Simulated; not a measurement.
**In3PdC: what a guessed cell relaxes into**

The task: take a trial cell of In3PdC to zero force and stress.

Method: DFT PBE, scalar-relativistic, plane waves, PAW.

### Step 1. Starting point

It takes space group Pm-3m (No. 221, cubic). The conventional cell has a = 4.404 Å, b = 4.404 Å, c = 4.404 Å, α = 90.00°, β = 90.00°, γ = 90.00°. In (site symmetry 4/mmm) is surrounded by 2 Pd at 2.20 Å and 8 In at 3.11 Å and 4 C at 3.11 Å. Around Pd (site symmetry m-3m) lie 6 In at 2.20 Å. Around C (site symmetry m-3m) lie 12 In at 3.11 Å.

As a file:

```cif
data_structure
_symmetry_space_group_name_H-M 'Pm-3m'
_symmetry_Int_Tables_number 221
_cell_length_a 4.4044
_cell_length_b 4.4044
_cell_length_c 4.4044
_cell_angle_alpha 90.000
_cell_angle_beta 90.000
_cell_angle_gamma 90.000
_cell_volume 85.44
loop_
_atom_site_label
_atom_site_type_symbol
_atom_site_symmetry_multiplicity
_atom_site_Wyckoff_symbol
_atom_site_fract_x
_atom_site_fract_y
_atom_site_fract_z
_atom_site_occupancy
In1 In 3 d 0.50000 0.00000 0.00000 1
Pd1 Pd 1 a 0.00000 0.00000 0.00000 1
C1 C 1 b 0.50000 0.50000 0.50000 1
```

Recipe of the guess: species swapped into a database cell of BaTiO3 (Pm-3m, No. 221), with C on the Ba sites, Pd on the Ti sites and In on the O sites. The dimensions are guesses.

### Step 2. The guess as it stands, on a coarse mesh

Contents of input.yaml:

```yaml
crystal:
  lattice:
    - [4.40436903, 0.0, 0.0]
    - [0.0, 4.40436903, 0.0]
    - [0.0, 0.0, 4.40436903]
  atoms:
    - { symbol: In, position: [0.5, 0.0, 0.0] }
    - { symbol: In, position: [0.0, 0.5, 0.0] }
    - { symbol: In, position: [0.0, 0.0, 0.5] }
    - { symbol: Pd, position: [0.0, 0.0, 0.0] }
    - { symbol: C, position: [0.5, 0.5, 0.5] }
basis:
  ecutwfc: 420
kpoints:
  mp_grid: { grid: [4, 4, 4] }
hamiltonian:
  xc: pbe
scf:
  occupations: { method: gaussian, width: 0.1 }
  lower_state_search: "off"
output:
  forces: true
  stress: true
  eigenvalues: true
```

Command:

```sh
> dft run input.yaml --threads 1 --pin off --max-ram 2048MiB --backend cpu --events-out ev --progress --plain --runs-dir out
```

Standard output, cut to the lines that bear on the results:

```text
[...]
SCF converged after 6 iterations
Free energy (F): -24004.902357 eV
[...]
E sigma→0 (E₀):  -24004.893341 eV
Entropy (-TS):   -0.018032 eV (-3.606 meV/atom)
Fermi energy:    14.407596 eV
[...]
--- Forces (eV/Å), atoms counted from 1 ---
  atom   1  In     0.00000000    -0.00000000     0.00000000
  atom   2  In     0.00000000    -0.00000000     0.00000000
  atom   3  In     0.00000000    -0.00000000    -0.00000000
  atom   4  Pd    -0.00000000     0.00000000     0.00000000
  atom   5  C      0.00000000    -0.00000000     0.00000000
[...]
--- Stress (GPa, compression-positive) ---
       66.730708       0.000000       0.000000
        0.000000      66.730708       0.000000
        0.000000       0.000000      66.730708
  P = ⅓ Tr σ = 66.7307 GPa (667.307 kbar)
--- Band table (eV; the first three rows and the last of 10) ---
[...]
```

It took 4 s on 1 thread of Arm Neoverse N1, shared host; peak memory 0.34 GiB.

From the probe: pressure 66.7 GPa, largest force 0.00 eV/Å, gap on this mesh none (metal). A cheap, loose relaxation comes first.

### Step 3. Coarse relaxation

input.yaml, as its differences from that of step 2:

```diff
@@ -24 +24,6 @@
   eigenvalues: true
+relax:
+  adjacent_minimum: "off"
+  f_tol: 0.04
+  max_steps: 70
+  cell: { stress_tol: 0.4 }
```

Command:

```sh
> dft run input.yaml --threads 1 --pin off --max-ram 2048MiB --backend cpu --events-out ev --progress --plain --runs-dir out
```

Standard output:

```text
Warning: RAYON_NUM_THREADS=1 ignored (pool sized by the plan → 1); use --threads N
Engine: dft, aarch64-unknown-linux-gnu
Pseudopotentials: kind: paw
Pseudopotential: In, paw, valence charge 13, recommended cutoff 420 eV (normal), In.paw
Pseudopotential: Pd, paw, valence charge 18, recommended cutoff 420 eV (normal), Pd.paw
Pseudopotential: C, paw, valence charge 4, recommended cutoff 420 eV (normal), C.paw
Functional definition: PBE
  parameter kappa = 0.804
  parameter beta = 0.06672455060314922
  exchange = pbe_x(kappa = kappa, mu = beta*pi^2/3)
  correlation = pbe_c(beta = beta)
Crystal: 5 atoms, lattice volume = 85.438 Å³
Basis set: ecut = 420 eV, 1743 PW (Γ), exchange–correlation on 60×60×60 points (8 copies of the dense FFT grid, shifted against one another)
Bands: 37, of which v1, the nominal top of the filled ones, is band 31 counted from 1 (30 counted from 0)
Symmetry: 48 space group operations
Space group: Pm-3m (ITA 221), of the structure as read, at distance tolerance 4.4e-5 Å
k-points: 10 of 64
Non-local potential: In, projectors of the file, l = 0: 2, l = 1: 2, l = 2: 2, l = 3: 2
Non-local potential: Pd, projectors of the file, l = 0: 2, l = 1: 2, l = 2: 2, l = 3: 1
Non-local potential: C, projectors of the file, l = 0: 2, l = 1: 2, l = 2: 1
PAW form: soft (Blöchl's): semilocal exchange-correlation on the pseudo side does not see the compensation charge
PAW one-centre angular grid: In, 590 points (default); XC on 64 Gauss nodes
PAW one-centre angular grid: Pd, 590 points (default); XC on 64 Gauss nodes
PAW one-centre angular grid: C, 110 points (default); XC on 64 Gauss nodes
Initial density: superposition of atomic densities (neutral atoms: chi_scale 0, normalization atom), corrected by the library's trained network
Initial wavefunctions: pseudopotential atomic-orbital guess
Functional: x = pbe(κ = 0.804, μ = 0.2195149727645171), c = pbe(β = 0.06672455060314922)
SCF iter   1: F=—  HF=-24004.909751 eV  |F-HF|=—  |Δ(HF+E_count)|=         —  Δρ=6.13e-3  dr2=7.38e-2  ethr=1.77e-3  ⟨swp⟩=6.8  Hψ=1663  notcnv=0  defer=2
preconditioner: auto → Resta (q_TF=auto, 2.579 Å⁻¹)  ε∞=5.1  [insulator: Δε(μ)=0.168 eV  Ē_g=14.363 eV  σ=0.100 eV  W_gap=0.65  n_scr=26 (ndim 8)  ℏωp=29.2 eV  f_vac=0.000  D(μ)=3.74/eV (n_scr^D=26)  ε∞_Penn≈5.1]
SCF iter   2: F=—  HF=-24004.903993 eV  |F-HF|=—  |Δ(HF+E_count)|=   5.76e-3  Δρ=3.02e-3  dr2=1.76e-2  ethr=1.21e-4  ⟨swp⟩=1.0  Hψ=450  notcnv=0  defer=2
SCF iter   3: F=—  HF=-24004.902303 eV  |F-HF|=—  |Δ(HF+E_count)|=   1.69e-3  Δρ=3.58e-4  dr2=1.22e-4  ethr=2.89e-5  ⟨swp⟩=1.5  Hψ=360  notcnv=0  defer=2
SCF iter   4: F=—  HF=-24004.902322 eV  |F-HF|=—  |Δ(HF+E_count)|=   1.85e-5  Δρ=1.27e-4  dr2=2.43e-5  ethr=2.01e-7  ⟨swp⟩=2.0  Hψ=542  notcnv=0  defer=3
SCF iter   5: F=—  HF=-24004.902357 eV  |F-HF|=—  |Δ(HF+E_count)|=   3.51e-5  Δρ=2.67e-5  dr2=7.80e-7  ethr=3.98e-8  ⟨swp⟩=2.0  Hψ=413  notcnv=0  defer=3
SCF iter   6: F=-24004.902357 eV  HF=-24004.902357 eV  |F-HF|=7.28e-11  |Δ(HF+E_count)|=   7.13e-8  Δρ=6.96e-6  dr2=4.32e-8  ethr=1.64e-10  ⟨swp⟩=9.1  Hψ=1658  notcnv=0
SCF 1 converged in 6 iterations: F = -24004.902357 eV  dr2 = 4.32e-8
relax step   1: F+E_penalty+E_count = -24004.90235691 eV  Δ(F+E_penalty+E_count) = +0.000e0 eV  max|allowed force component| = 9.940e-29 eV/Å  Δτ_max = 0.0000 Å  P = +66.731 GPa  Ω = 85.438 Å³  (6 SCF iters, dr2 threshold 1.00e-7 eV, accepted)
Crystal: 5 atoms, lattice volume = 98.552 Å³
Basis set: ecut = 420 eV, 1935 PW (Γ), exchange–correlation on 60×60×60 points (8 copies of the dense FFT grid, shifted against one another)
Initial density: handed on by an earlier stage of this run
Initial wavefunctions: those handed on with the density
iter 1 solved again at ethr=7.19e-4 eV; its pass at ethr=3.10e-3 eV (dr2=4.39e-1 eV) is discarded
SCF iter   1: F=—  HF=-24008.800269 eV  |F-HF|=—  |Δ(HF+E_count)|=         —  Δρ=1.29e-2  dr2=4.47e-1  ethr=7.19e-4  ⟨swp⟩=1.2  Hψ=2080  notcnv=0
preconditioner: auto → Resta (q_TF=auto, 2.519 Å⁻¹)  ε∞=5.0  [insulator: Δε(μ)=0.144 eV  Ē_g=13.625 eV  σ=0.100 eV  W_gap=0.55  n_scr=26 (ndim 8)  ℏωp=27.2 eV  f_vac=0.000  D(μ)=2.29/eV (n_scr^D=18)  ε∞_Penn≈5.0]
SCF iter   2: F=—  HF=-24008.745290 eV  |F-HF|=—  |Δ(HF+E_count)|=   5.50e-2  Δρ=4.91e-3  dr2=5.40e-2  ethr=7.19e-4  ⟨swp⟩=1.9  Hψ=391  notcnv=0
preconditioner: auto → Kerker (q_TF=auto, 2.519 Å⁻¹)  [metal: Δε(μ)=0.108 eV  Ē_g=13.569 eV  σ=0.100 eV  W_gap=0.48  n_scr=26 (ndim 8)  ℏωp=27.2 eV  f_vac=0.000  D(μ)=3.69/eV (n_scr^D=26)]
SCF iter   3: F=—  HF=-24008.740753 eV  |F-HF|=—  |Δ(HF+E_count)|=   4.54e-3  Δρ=2.95e-3  dr2=1.64e-2  ethr=8.86e-5  ⟨swp⟩=1.0  Hψ=450  notcnv=0
SCF iter   4: F=—  HF=-24008.745293 eV  |F-HF|=—  |Δ(HF+E_count)|=   4.54e-3  Δρ=4.63e-3  dr2=6.21e-2  ethr=2.69e-5  ⟨swp⟩=2.0  Hψ=459  notcnv=0  defer=1  recentre
SCF iter   5: F=—  HF=-24008.739363 eV  |F-HF|=—  |Δ(HF+E_count)|=   5.93e-3  Δρ=3.04e-4  dr2=2.94e-4  ethr=2.69e-5  ⟨swp⟩=1.9  Hψ=408  notcnv=0
SCF iter   6: F=—  HF=-24008.739254 eV  |F-HF|=—  |Δ(HF+E_count)|=   1.09e-4  Δρ=6.83e-5  dr2=6.00e-6  ethr=4.82e-7  ⟨swp⟩=1.5  Hψ=423  notcnv=0
SCF iter   7: F=—  HF=-24008.739255 eV  |F-HF|=—  |Δ(HF+E_count)|=   1.94e-7  Δρ=1.99e-5  dr2=5.44e-7  ethr=9.84e-9  ⟨swp⟩=2.7  Hψ=602  notcnv=0
SCF iter   8: F=-24008.739255 eV  HF=-24008.739255 eV  |F-HF|=1.09e-7  |Δ(HF+E_count)|=   9.61e-8  Δρ=8.01e-6  dr2=1.36e-7  ethr=8.20e-10  ⟨swp⟩=8.2  Hψ=1384  notcnv=0
SCF 2 converged in 8 iterations: F = -24008.739255 eV  dr2 = 1.36e-7
relax step   2: F+E_penalty+E_count = -24008.73925451 eV  Δ(F+E_penalty+E_count) = -3.837e0 eV  max|allowed force component| = 1.057e-29 eV/Å  Δτ_max = 0.0000 Å  P = +31.217 GPa  Ω = 98.552 Å³  energy of the carried Pulay correction = -1.349e-2 eV  (8 SCF iters, dr2 threshold 5.00e-7 eV, accepted)
Crystal: 5 atoms, lattice volume = 112.944 Å³
Basis set: ecut = 420 eV, 2205 PW (Γ), exchange–correlation on 60×60×60 points (8 copies of the dense FFT grid, shifted against one another)
iter 1 solved again at ethr=5.66e-4 eV; its pass at ethr=3.10e-3 eV (dr2=3.45e-1 eV) is discarded
SCF iter   1: F=—  HF=-24010.565251 eV  |F-HF|=—  |Δ(HF+E_count)|=         —  Δρ=1.05e-2  dr2=3.53e-1  ethr=5.66e-4  ⟨swp⟩=1.0  Hψ=2088  notcnv=0
preconditioner: auto → Kerker (q_TF=auto, 2.462 Å⁻¹)  [metal: Δε(μ)=0.040 eV  Ē_g=12.959 eV  σ=0.100 eV  W_gap=0.22  n_scr=26 (ndim 8)  ℏωp=25.4 eV  f_vac=0.000  D(μ)=3.14/eV (n_scr^D=18)]
SCF iter   2: F=—  HF=-24010.530700 eV  |F-HF|=—  |Δ(HF+E_count)|=   3.46e-2  Δρ=5.37e-3  dr2=8.90e-2  ethr=5.66e-4  ⟨swp⟩=1.0  Hψ=370  notcnv=0
SCF iter   3: F=—  HF=-24010.520791 eV  |F-HF|=—  |Δ(HF+E_count)|=   9.91e-3  Δρ=2.50e-3  dr2=1.46e-2  ethr=1.46e-4  ⟨swp⟩=1.2  Hψ=422  notcnv=0  defer=1
SCF iter   4: F=—  HF=-24010.519761 eV  |F-HF|=—  |Δ(HF+E_count)|=   1.03e-3  Δρ=7.03e-4  dr2=6.51e-4  ethr=2.39e-5  ⟨swp⟩=1.4  Hψ=403  notcnv=0  defer=1
SCF iter   5: F=—  HF=-24010.519719 eV  |F-HF|=—  |Δ(HF+E_count)|=   4.21e-5  Δρ=4.58e-4  dr2=7.85e-4  ethr=1.07e-6  ⟨swp⟩=2.4  Hψ=534  notcnv=0  defer=1
SCF iter   6: F=—  HF=-24010.519651 eV  |F-HF|=—  |Δ(HF+E_count)|=   6.77e-5  Δρ=7.65e-5  dr2=1.68e-5  ethr=1.07e-6  ⟨swp⟩=1.1  Hψ=360  notcnv=0  defer=1
SCF iter   7: F=—  HF=-24010.519555 eV  |F-HF|=—  |Δ(HF+E_count)|=   9.62e-5  Δρ=2.72e-5  dr2=2.99e-6  ethr=2.75e-8  ⟨swp⟩=2.2  Hψ=508  notcnv=0  defer=1
SCF iter   8: F=-24010.519555 eV  HF=-24010.519555 eV  |F-HF|=7.53e-9  |Δ(HF+E_count)|=   1.63e-7  Δρ=3.74e-6  dr2=1.54e-8  ethr=8.20e-10  ⟨swp⟩=7.1  Hψ=1448  notcnv=0
SCF 3 converged in 8 iterations: F = -24010.519555 eV  dr2 = 1.54e-8
relax step   3: F+E_penalty+E_count = -24010.51955452 eV  Δ(F+E_penalty+E_count) = -1.780e0 eV  max|allowed force component| = 5.036e-30 eV/Å  Δτ_max = 0.0000 Å  P = +10.841 GPa  Ω = 112.944 Å³  energy of the carried Pulay correction = -2.627e-2 eV  (8 SCF iters, dr2 threshold 5.00e-7 eV, accepted)
[... 12 lines left out ...]
relax step   4: F+E_penalty+E_count = -24010.89672703 eV  Δ(F+E_penalty+E_count) = -3.772e-1 eV  max|allowed force component| = 3.931e-30 eV/Å  Δτ_max = 0.0000 Å  P = +2.606 GPa  Ω = 122.435 Å³  energy of the carried Pulay correction = -3.375e-2 eV  (7 SCF iters, dr2 threshold 5.00e-7 eV, accepted)
[... 11 lines left out ...]
relax step   5: F+E_penalty+E_count = -24010.92425365 eV  Δ(F+E_penalty+E_count) = -2.753e-2 eV  max|allowed force component| = 2.692e-29 eV/Å  Δτ_max = 0.0000 Å  P = -0.090 GPa  Ω = 126.437 Å³  energy of the carried Pulay correction = -3.670e-2 eV  (6 SCF iters, dr2 threshold 5.00e-7 eV, accepted)
[... 12 lines left out ...]
relax step   6: F+E_penalty+E_count = -24011.09095467 eV  Δ(F+E_penalty+E_count) = -1.667e-1 eV  max|allowed force component| = 9.821e-30 eV/Å  Δτ_max = 0.0000 Å  P = +1.963 GPa  Ω = 126.437 Å³  stress off target by 1.96e0 GPa  SCF on the basis re-selected at this cell (its energy is not comparable with the rows above)  (7 SCF iters)
[... 11 lines left out ...]
relax step   7: F+E_penalty+E_count = -24011.11465584 eV  Δ(F+E_penalty+E_count) = -2.370e-2 eV  max|allowed force component| = 2.256e-29 eV/Å  Δτ_max = 0.0000 Å  P = +0.642 GPa  Ω = 129.633 Å³  energy of the carried Pulay correction = -1.749e-3 eV  (6 SCF iters, dr2 threshold 5.00e-7 eV, accepted)
[... 12 lines left out ...]
relax step   8: F+E_penalty+E_count = -24011.11732049 eV  Δ(F+E_penalty+E_count) = -2.665e-3 eV  max|allowed force component| = 2.254e-29 eV/Å  Δτ_max = 0.0000 Å  P = +0.092 GPa  Ω = 131.245 Å³  energy of the carried Pulay correction = -2.714e-3 eV  (6 SCF iters, dr2 threshold 5.00e-7 eV, accepted)
iter 1 solved again at ethr=2.26e-7 eV; its pass at ethr=3.10e-3 eV (dr2=1.38e-4 eV) is discarded
SCF iter   1: F=—  HF=-24011.119300 eV  |F-HF|=—  |Δ(HF+E_count)|=         —  Δρ=1.23e-4  dr2=6.07e-6  ethr=2.26e-7  ⟨swp⟩=3.0  Hψ=2500  notcnv=0
preconditioner: auto → Kerker (q_TF=auto, 2.401 Å⁻¹)  [metal: Δε(μ)=0.018 eV  Ē_g=12.294 eV  σ=0.100 eV  W_gap=0.10  n_scr=26 (ndim 8)  ℏωp=23.6 eV  f_vac=0.004  D(μ)=8.32/eV (n_scr^D=80)]
SCF iter   2: F=—  HF=-24011.119460 eV  |F-HF|=—  |Δ(HF+E_count)|=   1.60e-4  Δρ=6.03e-5  dr2=8.04e-7  ethr=9.95e-9  ⟨swp⟩=1.2  Hψ=372  notcnv=0
SCF iter   3: F=—  HF=-24011.119510 eV  |F-HF|=—  |Δ(HF+E_count)|=   5.00e-5  Δρ=1.06e-5  dr2=4.26e-8  ethr=1.32e-9  ⟨swp⟩=2.0  Hψ=485  notcnv=0
SCF iter   4: F=—  HF=-24011.119511 eV  |F-HF|=—  |Δ(HF+E_count)|=   1.05e-6  Δρ=1.57e-6  dr2=4.49e-9  ethr=6.99e-11  ⟨swp⟩=2.0  Hψ=489  notcnv=0
iter 5 did not close the SCF: its close was put off for the readings that it lacked (scf_convergence_deferred on its scf_iter line)
SCF iter   5: F=-24011.119512 eV  HF=-24011.119512 eV  |F-HF|=6.55e-11  |Δ(HF+E_count)|=   4.73e-9  Δρ=8.44e-7  dr2=1.28e-9  ethr=7.36e-12  ⟨swp⟩=2.5  Hψ=474  notcnv=0
SCF iter   6: F=-24011.119512 eV  HF=-24011.119512 eV  |F-HF|=7.64e-11  |Δ(HF+E_count)|=  4.91e-10  Δρ=2.65e-7  dr2=1.29e-10  ethr=2.09e-12  ⟨swp⟩=2.2  Hψ=1184  notcnv=0
SCF 9 converged in 6 iterations: F = -24011.119512 eV  dr2 = 1.29e-10
relax step   9: F+E_penalty+E_count = -24011.11951150 eV  Δ(F+E_penalty+E_count) = -2.191e-3 eV  max|allowed force component| = 1.715e-29 eV/Å  Δτ_max = 0.0000 Å  P = +0.078 GPa  Ω = 131.245 Å³  stress off target by 7.84e-2 GPa  SCF on the basis re-selected at this cell (its energy is not comparable with the rows above)  (6 SCF iters)
basis re-selected at this cell: Δ(F+E_penalty+E_count) = -2.191e-3 eV, ΔP = -0.014 GPa vs the last step (what re-selecting the basis moved, of the pressure what is left beyond the Pulay correction that the steps carried, after the strain that the cell walked since its last selection, with what the two solves' SCF thresholds leave and, on support functions, any second-order correction that the steps lacked; it is no measure of the basis error at this ecutwfc). This SCF's stress stands 7.84e-2 GPa from its target on what of the cell is left free (relax.cell.stress_tol is 4.00e-1 GPa) and its largest allowed force component is 1.72e-29 eV/Å (relax.f_tol is 4.00e-2 eV/Å): within both
SCF converged after 6 iterations
Free energy (F): -24011.119512 eV
Harris-Foulkes:  -24011.119512 eV  (|F-HF|=7.64e-11)
Internal energy: -24011.077927 eV  (E = F + TS)
E sigma→0 (E₀):  -24011.098719 eV
Entropy (-TS):   -0.041585 eV (-8.317 meV/atom)
Fermi energy:    7.848767 eV
--- Per-component energies (eV) ---
  E_band       = -531.279639
  E_kinetic    = 1312.398091
  E_local      = -7907.698337  (includes V_loc(G=0)·N_el)
  E_nonlocal   = 1343.864311
  E_hartree    = 3259.312611
  E_xc         = -858.016883
  E_vxc        = -562.255145  (∫ρ·V_xc dr)
  E_paw        = -16307.446264  (= ΣΔE_a)
  E_vpaw       = -1236.213577  (= ΣTr[D̂ρ^β])
  E_aug_tail   = 0.000303  (compensation charges beyond the density's cutoff)
  E_ewald      = -4853.491759
  E_smearing   = -0.041585  (= −TS)
  E_closure    = 0.000000  (closes the sum)
  Σ components = -24011.119512   (vs F -24011.119512, Δ=0.00e0)
--- Forces (eV/Å), atoms counted from 1 ---
  atom   1  In     0.00000000     0.00000000    -0.00000000
  atom   2  In    -0.00000000     0.00000000     0.00000000
  atom   3  In    -0.00000000     0.00000000     0.00000000
  atom   4  Pd    -0.00000000    -0.00000000     0.00000000
  atom   5  C     -0.00000000     0.00000000     0.00000000
  max |Σ_I F_I| component: 2.05e-29 eV/Å
--- Stress (GPa, compression-positive) ---
        0.078352       0.000000       0.000000
        0.000000       0.078352      -0.000000
        0.000000      -0.000000       0.078352
  P = ⅓ Tr σ = 0.0784 GPa (0.784 kbar)
--- Band table (eV; the first three rows and the last of 10) ---
  k-point 0: bands = ["-77.6541", "-43.4088", "-43.4088", "-43.4088", "-7.0403", "-6.9374", "-6.9374", "-6.9374", "-6.9324", "-6.9324", "-6.8198", "-6.8198", "-6.7390", "-6.7390", "-6.7390", "-6.6751", "-6.6119", "-6.6119", "-6.6119", "-1.1703", "0.9752", "2.4848", "2.4848", "4.2370", "4.2370", "4.2370", "6.0396", "6.0396", "6.0396", "7.7862", "7.7862", "8.7052", "8.7052", "8.7052", "11.6633", "11.6633", "11.6633"]
  k-point 1: bands = ["-77.6541", "-43.4101", "-43.4088", "-43.4088", "-7.0147", "-6.9326", "-6.9315", "-6.8894", "-6.8894", "-6.8871", "-6.8173", "-6.8008", "-6.7436", "-6.7401", "-6.7401", "-6.6921", "-6.6550", "-6.6550", "-6.6119", "-0.9327", "0.8494", "2.4792", "2.5093", "4.0676", "4.0676", "4.2361", "4.6449", "6.4872", "6.4872", "7.9141", "8.0367", "8.4225", "8.4225", "9.6060", "10.6428", "11.4574", "11.4574"]
  k-point 2: bands = ["-77.6540", "-43.4114", "-43.4088", "-43.4088", "-7.0027", "-6.9306", "-6.9276", "-6.8265", "-6.8154", "-6.7980", "-6.7980", "-6.7713", "-6.7539", "-6.7539", "-6.7484", "-6.7290", "-6.7290", "-6.7196", "-6.6118", "-0.5787", "0.5561", "2.5342", "2.8884", "3.3417", "3.9288", "3.9288", "4.2352", "7.3578", "7.3578", "7.6027", "7.6027", "7.9198", "8.1072", "9.8688", "11.1224", "11.4864", "11.5956"]
  k-point 9: bands = ["-77.6537", "-43.4114", "-43.4114", "-43.4114", "-6.8736", "-6.8736", "-6.8736", "-6.8265", "-6.8265", "-6.8265", "-6.8215", "-6.7485", "-6.7485", "-6.7485", "-6.7189", "-6.7189", "-6.6501", "-6.6501", "-6.6501", "-0.2749", "3.2763", "3.2763", "3.2763", "3.2770", "3.2770", "3.4381", "3.4381", "3.4381", "3.4922", "6.5054", "6.5054", "6.5054", "10.5759", "10.5759", "10.5759", "14.6301", "15.2006"]
--- Relaxed structure (7 steps of the walk, 7 accepted, 2 SCFs on fresh bases) ---
  F+E_penalty+E_count = -24011.11951150 eV   max|allowed force component| = 1.715e-29 eV/Å   (the final SCF, on the basis selected at the relaxed cell)
  cell:  # Å, volume = 131.2447 Å³
    - [5.081913431084119, 1.5307130703827712e-33, 8.345696425678021e-34]
    - [5.035504333762459e-34, 5.081913431084119, -2.5679065925163143e-34]
    - [-2.246918268451775e-33, 2.5679065925163143e-34, 5.081913431084119]
  atoms:
    - { symbol: In, position: [0.5, 2.9151810112019053e-34, 1.4575905055983137e-35] }
    - { symbol: In, position: [-2.9151810112041902e-34, 0.5, -1.4575905056022245e-35] }
    - { symbol: In, position: [-2.477903859524789e-34, -1.4575905056068152e-35, 0.5] }
    - { symbol: Pd, position: [4.227012466243135e-34, -2.4779038595216508e-34, 1.1660724044811381e-34] }
    - { symbol: C, position: [0.5, 0.5, 0.5] }
```

It took 40 s on 1 thread of Arm Neoverse N1, shared host; peak memory 0.39 GiB.

The steps of the relaxation:

| step | energy from step 1 (eV/cell) | largest force component (eV/Å) | pressure (GPa) | volume (Å³) |
| --- | --- | --- | --- | --- |
| 1 | 0.0000 | 0.0000 | 66.73 | 85.44 |
| 2 | -3.8369 | 0.0000 | 31.22 | 98.55 |
| 3 | -5.6172 | 0.0000 | 10.84 | 112.94 |
| 4 | -5.9944 | 0.0000 | 2.61 | 122.44 |
| 5 | -6.0219 | 0.0000 | -0.09 | 126.44 |
| 6 | -6.1886 | 0.0000 | 1.96 | 126.44 |
| 7 | -6.2123 | 0.0000 | 0.64 | 129.63 |
| 8 | -6.2150 | 0.0000 | 0.09 | 131.24 |
| 9 | -6.2172 | 0.0000 | 0.08 | 131.24 |

Step 1 is the start. Steps 6, 9 each repeat the geometry before them on a plane-wave basis chosen anew, so the energy can jump there without any move.

|  | before | after | change |
| --- | --- | --- | --- |
| a (Å) | 4.404 | 5.082 | +15.4 % |
| b (Å) | 4.404 | 5.082 | +15.4 % |
| c (Å) | 4.404 | 5.082 | +15.4 % |
| volume (Å³/atom) | 17.09 | 26.25 | +53.6 % |
| shortest distance (Å) | 2.202 | 2.541 | +15.4 % |
| space group (0.01 Å) | Pm-3m | Pm-3m | same |

Forces and stress were held to the start's 48 operations: a distortion of lower symmetry was not tested.

(Continued in part 2 of 2.)
